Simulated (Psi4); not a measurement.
# Two attempts at C2HBF (SMILES [C]#CBF)

Wanted: energy and one-electron properties of C2HBF, UMOHLYP/2ZaPa-NR (density fitting, ddCOSMO carbon tetrachloride).

The results are computed with Psi4 1.11.

## (1) The system as given

C2HBF has 5 atoms, charge 0, and is taken as a doublet. SMILES: `[C]#CBF`. Geometry: relaxed at GFN2-xTB.

Bond lengths: C1–C2 1.204 Å, C2–B3 1.516 Å, B3–F4 1.306 Å, B3–H5 1.173 Å. Angles: C1–C2–B3 174.9°, C2–B3–F4 119.8°, C2–B3–H5 120.8°, F4–B3–H5 119.4°.

## (2) First attempt

run.py

```python
import psi4

psi4.set_memory(1600000000)
psi4.set_num_threads(1)
psi4.set_output_file('run.log', False)

mol = psi4.geometry("""
0 2
C      1.058500    -1.069460     1.493050
C      0.496030    -0.402700     0.663670
B     -0.283370     0.325850    -0.413980
F     -1.174790    -0.318040    -1.118520
H     -0.096370     1.464350    -0.624220
symmetry c1
no_reorient
no_com
""")

options = {'basis': '2ZaPa-NR', 'reference': 'uks', 'maxiter': 4, 'ddx': True, 'ddx_model': 'cosmo', 'ddx_solvent': 'carbontetrachloride', 'ddx_radii_set': 'uff'}
psi4.set_options(options)

e_tot, wfn = psi4.energy('mohlyp', molecule=mol, return_wfn=True)
psi4.oeprop(wfn, 'ESP_AT_NUCLEI', 'MULLIKEN_CHARGES')
print(f'total energy {e_tot:.8f} hartree = {e_tot * 27.211386:.5f} eV')
```

Started as:

```
$ python run.py
```

run.log:

```text
h
    h
    h

    -----------------------------------------------------------------------

    Memory:     1.5 GiB
    Threads:    1
                ecpint, einsums, f̶o̶r̶t̶e̶, gauxc, gcp, g̶d̶m̶a̶, geometric, g̶p̶u̶_̶d̶f̶c̶c̶,
                i̶n̶t̶e̶g̶r̶a̶t̶o̶r̶x̶x̶, i̶p̶i̶, libefp, m̶d̶i̶, m̶p̶2̶d̶, m̶r̶c̶c̶, ooo,
                o̶p̶e̶n̶f̶e̶r̶m̶i̶o̶n̶p̶s̶i̶4̶, pcmsolver, p̶s̶i̶4̶f̶o̶c̶k̶c̶i̶, p̶s̶i̶x̶a̶s̶,
                p̶y̶e̶i̶n̶s̶u̶m̶s̶, r̶e̶s̶p̶, s̶i̶m̶i̶n̶t̶, s̶n̶s̶m̶p̶2̶,
                v̶2̶r̶d̶m̶_̶c̶a̶s̶s̶c̶f̶

  PCM or DDX continuum solvation does not make use of molecular symmetry: further calculations in C1 point group.

   => Loading Basis Set <=

    Name: 2ZAPA-NR
    Role: ORBITAL
    Keyword: BASIS

         ---------------------------------------------------------
                                   SCF
                              UKS Reference
                        1 Threads,   1525 MiB Core
         ---------------------------------------------------------

  ==> Geometry <==

    Molecular point group: c1
    Full point group: C1

    Geometry (in Angstrom), charge = 0, multiplicity = 2:

[... 86 lines left out ...]
    Weights Tolerance      =       1.00E-15
[... 74 lines left out ...]
  ==> MemDFJK: Density-Fitted J/K Matrices <==

    J tasked:                   Yes
    K tasked:                    No
    wK tasked:                   No
    Memory [MiB]:               906
    Algorithm:                 Core
    Schwarz Cutoff:           1E-12
    Mask sparsity (%):       0.2301
    Fitting Condition:        1E-10

   => Auxiliary Basis Set <=

  Basis Set: (2ZAPA-NR AUX)
    Blend: AUG-CC-PVTZ-JKFIT
    Number of shells: 134
    Number of basis functions: 462
    Number of Cartesian functions: 579
    Spherical Harmonics?: true
    Max angular momentum: 4

  Cached 100.0% of DFT collocation blocks in 0.232 [GiB].

  Minimum eigenvalue in the overlap matrix is 2.8725985348E-04.
  Reciprocal condition number of the overlap matrix is 3.4453018150E-05.
    Using symmetric orthogonalization.

  ==> Pre-Iterations <==

  SCF Guess: Superposition of Atomic Densities via on-the-fly atomic UHF (no occupation information).

   -------------------------
    Irrep   Nso     Nmo
   -------------------------
     A         78      78
   -------------------------
    Total      78      78
   -------------------------

  ==> Iterations <==

                           Total Energy        Delta E     RMS |[F,P]|

   @DF-UKS iter SAD:  -199.84316733148137   -1.99843e+02   0.00000e+00
   @DF-UKS iter   1:  -200.19592281346817   -3.52755e-01   9.68775e-03 DIIS/ADIIS
   @DF-UKS iter   2:  -199.12408036809194    1.07184e+00   1.77848e-02 DIIS/ADIIS
   @DF-UKS iter   3:  -200.30728269032781   -1.18320e+00   6.84915e-03 DIIS/ADIIS
   @DF-UKS iter   4:  -200.51361169718251   -2.06329e-01   1.51205e-03 DIIS/ADIIS

PsiException: Could not converge SCF iterations in 4 iterations.

  Failed to converge.
```

On the terminal:

```text
Traceback (most recent call last):
  File "run.py", line 22, in <module>
    e_tot, wfn = psi4.energy('mohlyp', molecule=mol, return_wfn=True)
psi4.driver.p4util.exceptions.SCFConvergenceError: Could not converge SCF iterations in 4 iterations.
```

Run time: 4.5 s. Hardware: 1 thread of Intel Xeon 6975P-C (Granite Rapids), shared host; peak memory 0.48 GiB.

## (3) Diagnosis

The iterations ended before the threshold was met.

The log says `psi4.driver.p4util.exceptions.SCFConvergenceError: Could not converge SCF iterations in 4 iterations.`. The cause is that the iteration cap is too low for convergence. To mend it: SCF iteration cap at its default in place of 4.

## (4) The mended input

job.py

```python
import psi4

psi4.set_memory('1600 MB')
psi4.set_num_threads(1)
psi4.core.set_output_file('psi4.out', False)

m = psi4.geometry("""
0 2
C      1.058500    -1.069460     1.493050
C      0.496030    -0.402700     0.663670
B     -0.283370     0.325850    -0.413980
F     -1.174790    -0.318040    -1.118520
H     -0.096370     1.464350    -0.624220
symmetry c1
no_reorient
no_com
""")

psi4.set_options({
    'basis': '2ZaPa-NR',
    'reference': 'uks',
    'ddx': True,
    'ddx_model': 'cosmo',
    'ddx_solvent': 'carbontetrachloride',
    'ddx_radii_set': 'uff',
})

result, w = psi4.energy("MOHLYP", return_wfn=True)
psi4.oeprop(w, "ESP_AT_NUCLEI", "MULLIKEN_CHARGES", title="MOHLYP")
print('E =', round(result, 9))
```

Started as:

```
$ python job.py
```

psi4.out:

```text
[...]
  Running in c1 symmetry.
[...]
  Nuclear repulsion =   76.928397593442398
[...]
  Multiplicity = 2
[...]
  Nalpha       = 14
  Nbeta        = 13
[...]
    Number of basis functions: 78
[...]
   @DF-UKS iter   1:  -200.19592281346817   -3.52755e-01   9.68775e-03 DIIS/ADIIS
[...]
   @DF-UKS iter  13:  -200.52351498352689   -5.57390e-08   3.32674e-07 DIIS
[...]
   @S^2 Observed:                7.656736991E-01
[...]
    Orbital Energies [Eh]
    ---------------------
    Alpha Occupied:
       1A    -24.194514     2A     -9.913190     3A     -9.857796
       4A     -6.555481     5A     -1.136092     6A     -0.714535
       7A     -0.534921     8A     -0.468018     9A     -0.429470
      10A     -0.416867    11A     -0.350740    12A     -0.306283
      13A     -0.292313    14A     -0.279825
    Alpha Virtual:
      15A     -0.104083    16A     -0.030477    17A     -0.009409
      18A      0.015487    19A      0.021401    20A      0.024233
      21A      0.046013    22A      0.061278    23A      0.070813
      24A      0.086175    25A      0.104207    26A      0.125995
[...]
  @DF-UKS Final Energy:  -200.52351498352689
   => Energetics <=
    Nuclear Repulsion Energy =             76.9283975934423978
    One-Electron Energy =                -426.5815274627197482
    Two-Electron Energy =                 173.8730593770845303
    DFT Exchange-Correlation Energy =     -24.7425085686202557
    Empirical Dispersion Energy =           0.0000000000000000
    VV10 Nonlocal Energy =                  0.0000000000000000
    DD Solvation Energy =                 -0.0009359227138311
    Total Energy =                       -200.5235149835268942
[...]
 Multipole Moments:
 ------------------------------------------------------------------------------------
     Multipole            Electronic (a.u.)      Nuclear  (a.u.)        Total (a.u.)
 ------------------------------------------------------------------------------------
 L = 1.  Multiply by 2.5417464519 to convert [e a0] to [Debye]
 Dipole X            :          5.3694350           -5.2140378            0.1553972
 Dipole Y            :         16.5692004          -16.2548950            0.3143054
 Dipole Z            :         -0.2888420            0.3392436            0.0504016
 Magnitude           :                                                    0.3542266
[...]
  Mulliken Charges: (a.u.)
   Center  Symbol    Alpha    Beta     Spin     Total
       1     C     3.44419  2.53003  0.91417  0.02578
       2     C     3.06877  3.04291  0.02586 -0.11167
       3     B     2.48259  2.44718  0.03540  0.07023
       4     F     4.50529  4.50133  0.00396 -0.00662
       5     H     0.49917  0.47856  0.02061  0.02227
   Total alpha = 14.00000, Total beta = 13.00000, Total charge =  0.00000
```

Standard output:

```text
E = -200.523514984
```

Wall time 9.9 s (1 thread of Intel Xeon 6975P-C (Granite Rapids), shared host); peak memory 0.47 GiB.

Atomic charges (e):

```csv
atom,Mulliken
C1,+0.026
C2,-0.112
B3,+0.070
F4,-0.007
H5,+0.022
```

## (5) Outcome

At UMOHLYP/2ZaPa-NR (density fitting, ddCOSMO carbon tetrachloride):

| quantity | value |
| --- | --- |
| total energy | -200.52351 Eh |
| dipole moment | 0.90 D |
| HOMO energy (highest over α and β) | -7.24 eV |
| LUMO energy (lowest over α and β) | -6.27 eV |
| solvent term in the energy | -2.5 kJ/mol |
| ⟨S²⟩ | 0.766 |

Mulliken charges run from -0.11 on C2 to +0.07 on B3.
